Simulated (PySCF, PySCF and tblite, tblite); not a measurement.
# C9H14O: conformers and averaged spectra

Aim: find the conformers of C9H14O (`CC[C@H]1C(=O)[C@H]2CC[C@@H]1C2`), weigh them, and average their properties.

Computed with tblite 0.8.0 (tight binding) and PySCF 2.14.0 (DFT, with response routines of our own); each step states its level. Atoms count from 0 throughout.

### 1 The molecule as given

24 atoms, charge 0, multiplicity 1; geometry from: MMFF94s geometry.

Bonds of the start (Å): C0–C1 1.52, C0–H10 1.09, C0–H11 1.09, C0–H12 1.10, C1–C2 1.51, C1–H13 1.09, C1–H14 1.10, C2–C3 1.52, C2–C8 1.56, C2–H15 1.08, C3–C5 1.51, C3–O4 1.24, C5–C6 1.53, C5–C9 1.52, C5–H16 1.08, C6–C7 1.54, C6–H17 1.10, C6–H18 1.09, C7–C8 1.55, C7–H19 1.09, C7–H20 1.10, C8–C9 1.54, C8–H21 1.09, C9–H22 1.09 and more.

### 2 GFN2-xTB relaxation, conformer 1

What the job is given:

```
{"job": {"xc": "GFN2-xTB", "basis": "xTB", "kind": "relax"}, "charge": 0, "multiplicity": 1}
C      2.813800     0.364500    -0.047800
C      1.708300    -0.278900     0.776700
C      0.583800    -0.837400    -0.059500
C     -0.606600    -1.298600     0.764100
O     -0.542500    -2.037600     1.757000
C     -1.882900    -0.687200     0.224100
C     -1.853100     0.778900     0.677100
C     -0.723300     1.388200    -0.178200
C     -0.182100     0.169200    -0.970100
C     -1.494700    -0.589800    -1.244000
H      3.198100    -0.334400    -0.791300
H      3.629300     0.678800     0.598300
H      2.429200     1.254700    -0.560600
H      1.348400     0.428000     1.530600
H      2.150200    -1.098900     1.364000
H      0.916900    -1.681900    -0.653600
H     -2.776800    -1.253600     0.456000
H     -1.638100     0.875300     1.749200
H     -2.806100     1.276900     0.472900
H      0.033500     1.892600     0.425700
H     -1.157100     2.130800    -0.866400
H      0.370600     0.455600    -1.865700
H     -2.202300    -0.005400    -1.829800
H     -1.328200    -1.570000    -1.721100
```

Launch:

```bash
> OMP_NUM_THREADS=1 python ens_run.py task.json out
```

This one command runs the whole study; its stages follow in the order run.

Standard output:

```text
step      E/eV     max force
  0    -829.66880    3.412
  1    -829.70400    4.225
  2    -829.79848    0.585
  3    -829.80924    0.329
  4    -829.82620    0.202
  5    -829.83005    0.178
  6    -829.83443    0.109
  7    -829.83618    0.101
  8    -829.83806    0.094
  9    -829.83910    0.066
 10    -829.83974    0.051
 11    -829.84013    0.042
 12    -829.84048    0.043
 13    -829.84080    0.036
 14    -829.84080    0.036
 15    -829.84095    0.027
 16    -829.84121    0.041
 17    -829.84129    0.052
 18    -829.84148    0.047
 19    -829.84186    0.041
 20    -829.84199    0.045
 21    -829.84223    0.041
 22    -829.84240    0.031
 23    -829.84257    0.025
 24    -829.84270    0.028
 25    -829.84283    0.029
 26    -829.84295    0.027
 27    -829.84306    0.021
 28    -829.84314    0.020
 29    -829.84320    0.019
 30    -829.84325    0.014
 31    -829.84330    0.014
 32    -829.84336    0.017
 33    -829.84344    0.022
 34    -829.84355    0.024
 35    -829.84369    0.025
 36    -829.84383    0.026
 37    -829.84394    0.020
 38    -829.84402    0.021
 39    -829.84411    0.021
 40    -829.84420    0.019
 41    -829.84428    0.017
 42    -829.84437    0.024
 43    -829.84447    0.027
 44    -829.84461    0.029
 45    -829.84476    0.025
 46    -829.84486    0.022
 47    -829.84494    0.022
 48    -829.84502    0.023
 49    -829.84515    0.028
 50    -829.84528    0.024
 51    -829.84538    0.016
 52    -829.84544    0.014
 53    -829.84549    0.014
 54    -829.84554    0.017
 55    -829.84559    0.014
 56    -829.84563    0.013
 57    -829.84567    0.013
 58    -829.84572    0.016
 59    -829.84579    0.020
 60    -829.84586    0.019
 61    -829.84591    0.018
 62    -829.84596    0.015
 63    -829.84600    0.013
 64    -829.84604    0.014
 65    -829.84607    0.014
 66    -829.84611    0.015
 67    -829.84616    0.015
 68    -829.84621    0.013
 69    -829.84625    0.012
 70    -829.84628    0.011
 71    -829.84630    0.012
 72    -829.84633    0.010
 73    -829.84634    0.006
 74    -829.84635    0.005
 75    -829.84636    0.005
 76    -829.84636    0.005
 77    -829.84637    0.005
 78    -829.84637    0.005
 79    -829.84638    0.005
 80    -829.84638    0.004
 81    -829.84638    0.004
```

The energy fell by 0.178 eV, and the atoms moved 0.09 Å (root mean square).

### 3 GFN2-xTB relaxation, conformer 2

What the job is given:

```
{"job": {"xc": "GFN2-xTB", "basis": "xTB", "kind": "relax"}, "charge": 0, "multiplicity": 1}
C      2.990600     0.215800     0.669800
C      1.646700     0.747300     0.135700
C      0.738200    -0.388400    -0.298900
C     -0.073800    -1.006500     0.821100
O      0.380400    -1.434000     1.890500
C     -1.549800    -1.002200     0.460200
C     -2.004000     0.450600     0.642600
C     -1.303900     1.180800    -0.517300
C     -0.464700     0.062300    -1.186800
C     -1.426000    -1.130200    -1.050300
H      2.840100    -0.420200     1.547300
H      3.623800     1.050900     0.961800
H      3.499900    -0.360300    -0.086200
H      1.858700     1.408900    -0.703300
H      1.182000     1.351500     0.937300
H      1.277900    -1.178800    -0.806000
H     -2.129100    -1.766900     0.969000
H     -1.704400     0.859800     1.612700
H     -3.093100     0.536900     0.558300
H     -0.713400     2.033100    -0.179000
H     -2.068600     1.558500    -1.217900
H     -0.177000     0.305500    -2.211800
H     -2.367900    -0.975000    -1.562800
H     -0.974600    -2.079700    -1.378400
```

Standard output:

```text
step      E/eV     max force
  0    -829.65567    3.348
  1    -829.70041    4.127
  2    -829.79247    0.547
  3    -829.80397    0.387
  4    -829.82178    0.166
  5    -829.82501    0.131
  6    -829.82912    0.119
  7    -829.83089    0.109
  8    -829.83297    0.086
  9    -829.83405    0.065
 10    -829.83491    0.062
 11    -829.83563    0.057
 12    -829.83635    0.071
 13    -829.83696    0.051
 14    -829.83748    0.053
 15    -829.83799    0.061
 16    -829.83851    0.057
 17    -829.83901    0.054
 18    -829.83942    0.040
 19    -829.83942    0.040
 20    -829.83958    0.033
 21    -829.83985    0.043
 22    -829.83990    0.049
 23    -829.84000    0.035
 24    -829.84019    0.021
 25    -829.84025    0.022
 26    -829.84041    0.023
 27    -829.84050    0.021
 28    -829.84062    0.024
 29    -829.84074    0.023
 30    -829.84087    0.025
 31    -829.84101    0.026
 32    -829.84115    0.026
 33    -829.84128    0.029
 34    -829.84140    0.027
 35    -829.84151    0.026
 36    -829.84159    0.017
 37    -829.84165    0.018
 38    -829.84170    0.017
 39    -829.84173    0.013
 40    -829.84176    0.012
 41    -829.84178    0.012
 42    -829.84181    0.013
 43    -829.84185    0.014
 44    -829.84189    0.013
 45    -829.84192    0.013
 46    -829.84194    0.011
 47    -829.84196    0.010
 48    -829.84199    0.011
 49    -829.84201    0.009
 50    -829.84202    0.009
 51    -829.84204    0.008
 52    -829.84205    0.009
 53    -829.84206    0.006
 54    -829.84207    0.007
 55    -829.84208    0.007
 56    -829.84209    0.009
 57    -829.84211    0.010
 58    -829.84213    0.010
 59    -829.84216    0.010
 60    -829.84218    0.010
 61    -829.84219    0.009
 62    -829.84220    0.007
 63    -829.84222    0.008
 64    -829.84223    0.008
 65    -829.84224    0.006
 66    -829.84225    0.007
 67    -829.84226    0.008
 68    -829.84227    0.010
 69    -829.84228    0.007
 70    -829.84229    0.008
 71    -829.84230    0.008
 72    -829.84231    0.011
 73    -829.84233    0.013
 74    -829.84234    0.008
 75    -829.84235    0.006
 76    -829.84236    0.006
 77    -829.84236    0.008
 78    -829.84237    0.006
 79    -829.84238    0.004
```

Relaxing gained 0.187 eV and moved the atoms by 0.06 Å on average (rms).

### 4 GFN2-xTB relaxation, conformer 3

What the job is given:

```
{"job": {"xc": "GFN2-xTB", "basis": "xTB", "kind": "relax"}, "charge": 0, "multiplicity": 1}
C      2.330200     0.023400     0.753100
C      1.992400    -0.037400    -0.739500
C      0.558700    -0.279600    -1.143900
C     -0.176600    -1.406200    -0.455800
O      0.289800    -2.515000    -0.187800
C     -1.580600    -0.951900    -0.088700
C     -1.409300    -0.036200     1.128500
C     -0.763200     1.228700     0.528800
C     -0.511000     0.833900    -0.943400
C     -1.812300     0.045700    -1.218700
H      1.810900    -0.754300     1.326800
H      2.073200     0.998700     1.179000
H      3.394400    -0.106900     0.908900
H      2.593000    -0.871600    -1.144300
H      2.366900     0.875600    -1.215000
H      0.555200    -0.528500    -2.204900
H     -2.296800    -1.758600     0.003500
H     -0.771500    -0.486300     1.903600
H     -2.379000     0.209400     1.586700
H      0.120600     1.553200     1.071700
H     -1.492100     2.058100     0.575700
H     -0.366800     1.700300    -1.599200
H     -2.711500     0.650700    -1.078100
H     -1.826300    -0.425100    -2.216100
```

Standard output:

```text
step      E/eV     max force
  0    -829.53761    2.999
  1    -829.58052    3.611
  2    -829.65303    0.505
  3    -829.66249    0.304
  4    -829.67629    0.210
  5    -829.68159    0.203
  6    -829.68698    0.126
  7    -829.68898    0.087
  8    -829.69063    0.092
  9    -829.69176    0.088
 10    -829.69258    0.055
 11    -829.69310    0.050
 12    -829.69354    0.054
 13    -829.69396    0.054
 14    -829.69437    0.050
 15    -829.69472    0.046
 16    -829.69503    0.040
 17    -829.69503    0.040
 18    -829.69518    0.035
 19    -829.69547    0.073
 20    -829.69558    0.049
 21    -829.69571    0.048
 22    -829.69589    0.035
 23    -829.69599    0.028
 24    -829.69617    0.035
 25    -829.69629    0.030
 26    -829.69642    0.026
 27    -829.69655    0.029
 28    -829.69668    0.031
 29    -829.69679    0.026
 30    -829.69688    0.022
 31    -829.69697    0.028
 32    -829.69708    0.039
 33    -829.69720    0.039
 34    -829.69730    0.026
 35    -829.69737    0.018
 36    -829.69743    0.016
 37    -829.69748    0.018
 38    -829.69754    0.017
 39    -829.69762    0.025
 40    -829.69774    0.028
 41    -829.69795    0.035
 42    -829.69825    0.035
 43    -829.69858    0.039
 44    -829.69888    0.041
 45    -829.69917    0.041
 46    -829.69952    0.048
 47    -829.69991    0.048
 48    -829.70026    0.041
 49    -829.70054    0.040
 50    -829.70079    0.035
 51    -829.70105    0.033
 52    -829.70132    0.031
 53    -829.70156    0.030
 54    -829.70176    0.039
 55    -829.70187    0.048
 56    -829.70221    0.037
 57    -829.70258    0.036
 58    -829.70313    0.048
 59    -829.70359    0.057
 60    -829.70411    0.065
 61    -829.70531    0.064
 62    -829.70603    0.075
 63    -829.70652    0.071
 64    -829.70613    0.166
 65    -829.70739    0.044
 66    -829.70767    0.043
 67    -829.70838    0.070
 68    -829.70870    0.051
 69    -829.70965    0.070
 70    -829.71037    0.086
 71    -829.71144    0.100
 72    -829.71276    0.129
 73    -829.71115    0.329
 74    -829.71698    0.127
 75    -829.71911    0.089
 76    -829.71975    0.307
 77    -829.72332    0.089
 78    -829.72423    0.076
 79    -829.72564    0.151
 80    -829.72661    0.084
 81    -829.72754    0.037
 82    -829.72808    0.065
 83    -829.72840    0.068
 84    -829.72861    0.032
 85    -829.72879    0.025
 86    -829.72894    0.024
 87    -829.72905    0.025
 88    -829.72919    0.025
 89    -829.72929    0.025
 90    -829.72940    0.023
 91    -829.72953    0.022
 92    -829.72969    0.024
 93    -829.72987    0.022
 94    -829.73002    0.019
 95    -829.73015    0.025
 96    -829.73027    0.023
 97    -829.73039    0.023
 98    -829.73049    0.019
 99    -829.73056    0.012
100    -829.73060    0.013
101    -829.73063    0.015
102    -829.73066    0.013
103    -829.73069    0.010
104    -829.73071    0.010
105    -829.73073    0.010
106    -829.73075    0.010
107    -829.73077    0.009
108    -829.73080    0.012
109    -829.73083    0.015
110    -829.73086    0.011
111    -829.73088    0.008
112    -829.73090    0.008
113    -829.73091    0.010
114    -829.73092    0.009
115    -829.73094    0.008
116    -829.73095    0.007
117    -829.73096    0.006
118    -829.73097    0.006
119    -829.73097    0.004
120    -829.73097    0.004
121    -829.73098    0.005
122    -829.73098    0.005
123    -829.73098    0.005
124    -829.73099    0.004
```

The energy fell by 0.193 eV, and the atoms moved 0.36 Å (root mean square).

### 5 Shieldings, conformer 1: wB97X-D/pcSseg-1 in chloroform

What the job is given:

```
{"job": {"xc": "wB97X-D", "basis": "pcSseg-1", "solvent": "chloroform", "kind": "nmr", "pop": true}, "charge": 0, "multiplicity": 1}
C      2.856478     0.290915    -0.057247
C      1.699558    -0.218554     0.792784
C      0.541334    -0.747830    -0.053189
C     -0.593757    -1.301685     0.797511
O     -0.491841    -2.004518     1.766466
C     -1.861834    -0.729885     0.202442
C     -1.861501     0.734150     0.692837
C     -0.768204     1.396418    -0.167527
C     -0.207035     0.224410    -0.980405
C     -1.482343    -0.572185    -1.268751
H      3.214508    -0.489291    -0.725489
H      3.682004     0.601534     0.578750
H      2.549079     1.143817    -0.657861
H      1.349710     0.576710     1.452802
H      2.041883    -1.036822     1.429734
H      0.924957    -1.577999    -0.659250
H     -2.766088    -1.282335     0.444847
H     -1.647196     0.793157     1.759863
H     -2.837814     1.186296     0.519518
H     -0.007323     1.892374     0.430717
H     -1.197989     2.140746    -0.838828
H      0.369799     0.528802    -1.852015
H     -2.220341    -0.005166    -1.833517
H     -1.297778    -1.523296    -1.766633
```

Standard output:

```text
coarse grid: 19544 points
cycle   1  E = -426.2161242085  dE =  2.087e+00  |g| = 8.149e-01  |ddm| = 4.351e+00
cycle   2  E = -426.1062672823  dE =  1.099e-01  |g| = 1.188e+00  |ddm| = 1.665e+00
cycle   3  E = -426.3494893701  dE = -2.432e-01  |g| = 7.541e-02  |ddm| = 1.024e+00
cycle   4  E = -426.3506509839  dE = -1.162e-03  |g| = 4.443e-02  |ddm| = 1.022e-01
cycle   5  E = -426.3511222023  dE = -4.712e-04  |g| = 6.423e-03  |ddm| = 4.765e-02
cycle   6  E = -426.3511348258  dE = -1.262e-05  |g| = 2.429e-03  |ddm| = 1.099e-02
cycle   7  E = -426.3511368296  dE = -2.004e-06  |g| = 7.998e-04  |ddm| = 4.908e-03
final grid: 187288 points
cycle   8  E = -426.4272001974  dE = -3.654e-04  |g| = 5.305e-03  |ddm| = 7.455e-02
cycle   9  E = -426.4272061420  dE = -5.945e-06  |g| = 3.695e-03  |ddm| = 1.369e-02
cycle  10  E = -426.4272090551  dE = -2.913e-06  |g| = 9.001e-04  |ddm| = 3.977e-03
cycle  11  E = -426.4272092284  dE = -1.733e-07  |g| = 6.327e-04  |ddm| = 1.531e-03
cycle  12  E = -426.4272092980  dE = -6.959e-08  |g| = 7.864e-05  |ddm| = 6.158e-04
cycle  13  E = -426.4272093001  dE = -2.155e-09  |g| = 3.178e-05  |ddm| = 1.778e-04
cycle  14  E = -426.4272093005  dE = -3.560e-10  |g| = 8.757e-06  |ddm| = 6.777e-05
converged SCF energy = -426.4272093005

GIAO shielding tensors (ppm)
atom      isotropic    diamagn.    paramagn.     s11        s22        s33       span
  0 C      172.733     245.746     -73.013    161.640    169.039    187.520     25.880
  1 C      163.727     245.210     -81.483    153.944    162.547    174.691     20.746
  2 C      129.045     253.920    -124.874    109.626    128.407    149.103     39.477
  3 C      -43.776     249.246    -293.022   -118.316    -96.224     83.212    201.528
  4 O     -234.374     401.215    -635.589   -743.077   -347.499    387.455   1130.532
  5 C      133.025     256.486    -123.461    118.379    134.803    145.891     27.512
  6 C      159.745     249.571     -89.826    139.523    162.568    177.142     37.619
  7 C      163.602     247.228     -83.626    147.355    166.081    177.370     30.015
  8 C      147.844     245.128     -97.284    138.172    146.084    159.278     21.106
  9 C      148.579     252.035    -103.456    138.003    144.941    162.794     24.791
 10 H       31.014      29.090       1.924     26.817     28.697     37.528     10.710
 11 H       30.606      27.144       3.462     25.712     27.404     38.702     12.990
 12 H       30.816      30.321       0.495     25.504     31.327     35.617     10.113
 13 H       30.723      31.581      -0.858     26.407     31.284     34.478      8.071
 14 H       29.964      30.763      -0.799     23.928     29.578     36.387     12.459
 15 H       29.926      33.429      -3.503     25.437     29.589     34.753      9.316
 16 H       29.433      32.469      -3.037     25.987     26.471     35.840      9.853
 17 H       30.528      30.502       0.026     26.791     27.265     37.527     10.736
 18 H       29.870      30.114      -0.244     24.638     27.176     37.795     13.157
 19 H       30.168      31.378      -1.211     25.293     29.149     36.061     10.768
 20 H       30.185      30.729      -0.544     25.080     27.314     38.160     13.080
 21 H       29.348      32.631      -3.283     24.714     27.595     35.736     11.022
 22 H       30.278      32.224      -1.946     26.087     27.062     37.685     11.598
 23 H       30.221      32.058      -1.837     25.964     27.050     37.649     11.684
```

It took 86 s on 1 thread of Arm Neoverse V1, shared host; peak memory 1.4 GiB.

In short: HOMO -8.79 eV, LUMO 1.56 eV; dipole 3.90 D.

The fields below are evaluated on a grid from the run's orbitals.

Frontier orbitals at wB97X-D/pcSseg-1, with the share of their density that lies nearest to each atom:

| orbital | energy (eV) | lies on |
| --- | --- | --- |
| HOMO | -8.79 | O4 49 %; C2, C3, C5 about 11 % each |
| LUMO | 1.56 | C3 44 %; O4 26 %; H15 7 % |

ELF in a plane through or near 7 of the atoms.

Ten even steps from ' ' (0.00) to '@' (1.00):
```
                                                        
                                                        
                                                        
                        --==++++==..                    
                        **%%####**::                    
              --%%%%::  --**####==    ==%%--            
              **@@@@##    --**++--..==@@@@@@..          
              --%%@@%%----##--++@@####@@@@@@==          
        ........++++::%%**####++##::::%%%%==            
      --%%@@%%++%%##::##**==..  ==####==..              
      **@@@@@@--++%%++--::::::..::++**--..              
      ==@@@@@@**##++..    --##****++--==++::            
        ::--::%%@@@@--  ..==++::++==  ..::..            
            ..%%@@@@..  ..::==%%@@@@==                  
              ==##==        --@@@@@@%%                  
                            ::%%@@@@##                  
                              ..==--                    
                                                        
                                                        
                                                        
```
The map spans 12.6 Å across and 10.4 Å up, centred on the molecule. Atoms in the plane (x, y in Å): C1 (-1.7, 0.5), C3 (0.6, 1.5), C5 (1.9, 0.8), C7 (0.8, -1.3), H11 (-3.7, -0.4), H16 (2.7, 1.4), H20 (1.2, -2.3).

log10 of the density (e/Å³) in the same plane.

Ten even steps from '0' (-4.0) to '9' (1.4):
```
0000000000000000000000000000
0000000000000111100000000000
0000000000002333320000000000
0000000000124555432100000000
0000000122235677643221000000
0000002344445788654443200000
0000012456555678665654310000
0001233567766789777775320000
0012345567777777788764310000
0013566777777665677654210000
0024567777766666677654210000
0013567776555677766554210000
0012445666545678765543210000
0001234555434567765432100000
0000123343333456765321000000
0000001221112345554210000000
0000000000001223332100000000
0000000000000001110000000000
0000000000000000000000000000
0000000000000000000000000000
```
The map spans 12.6 Å across and 10.4 Å up, centred on the molecule. Atoms in the plane (x, y in Å): C1 (-1.7, 0.5), C3 (0.6, 1.5), C5 (1.9, 0.8), C7 (0.8, -1.3), H11 (-3.7, -0.4), H16 (2.7, 1.4), H20 (1.2, -2.3).

On the surface of density 0.002 e/bohr³ the electrostatic potential runs from -2.10 V near O4 to 0.87 V near H22.

### 6 Single-point energy, conformer 1: PBE0/def2-SVP in chloroform

The job, as its differences from that of step 5:

```diff
@@ -1,2 +1,2 @@
-{"job": {"xc": "wB97X-D", "basis": "pcSseg-1", "solvent": "chloroform", "kind": "nmr", "pop": true}, "charge": 0, "multiplicity": 1}
+{"job": {"xc": "PBE0", "basis": "def2-SVP", "solvent": "chloroform", "kind": "sp"}, "charge": 0, "multiplicity": 1}
 C      2.856478     0.290915    -0.057247
```

Standard output:

```text
coarse grid: 19544 points
cycle   1  E = -425.6121682382  dE =  1.471e+00  |g| = 7.811e-01  |ddm| = 5.214e+00
cycle   2  E = -425.3647255780  dE =  2.474e-01  |g| = 1.389e+00  |ddm| = 3.030e+00
cycle   3  E = -425.7357347416  dE = -3.710e-01  |g| = 1.796e-01  |ddm| = 2.221e+00
cycle   4  E = -425.7430045017  dE = -7.270e-03  |g| = 5.535e-02  |ddm| = 2.912e-01
cycle   5  E = -425.7436935753  dE = -6.891e-04  |g| = 1.082e-02  |ddm| = 9.478e-02
cycle   6  E = -425.7437185394  dE = -2.496e-05  |g| = 3.631e-03  |ddm| = 1.854e-02
cycle   7  E = -425.7437216058  dE = -3.066e-06  |g| = 7.121e-04  |ddm| = 5.138e-03
final grid: 187288 points
cycle   8  E = -425.8144050970  dE = -4.804e-05  |g| = 1.340e-02  |ddm| = 6.784e-02
cycle   9  E = -425.8143269536  dE =  7.814e-05  |g| = 2.379e-02  |ddm| = 4.441e-02
cycle  10  E = -425.8144448439  dE = -1.179e-04  |g| = 2.620e-03  |ddm| = 3.144e-02
cycle  11  E = -425.8144463324  dE = -1.489e-06  |g| = 2.490e-04  |ddm| = 2.841e-03
cycle  12  E = -425.8144463449  dE = -1.251e-08  |g| = 8.350e-05  |ddm| = 5.343e-04
cycle  13  E = -425.8144463464  dE = -1.502e-09  |g| = 2.778e-05  |ddm| = 1.419e-04
cycle  14  E = -425.8144463466  dE = -1.927e-10  |g| = 3.997e-06  |ddm| = 3.823e-05
converged SCF energy = -425.8144463466
```

Run time: 22 s. Hardware: 1 thread of Arm Neoverse V1, shared host; peak memory 0.91 GiB.

In short: HOMO -6.75 eV, LUMO -0.15 eV; dipole 3.60 D.

(Part 1 of 2 ends here.)
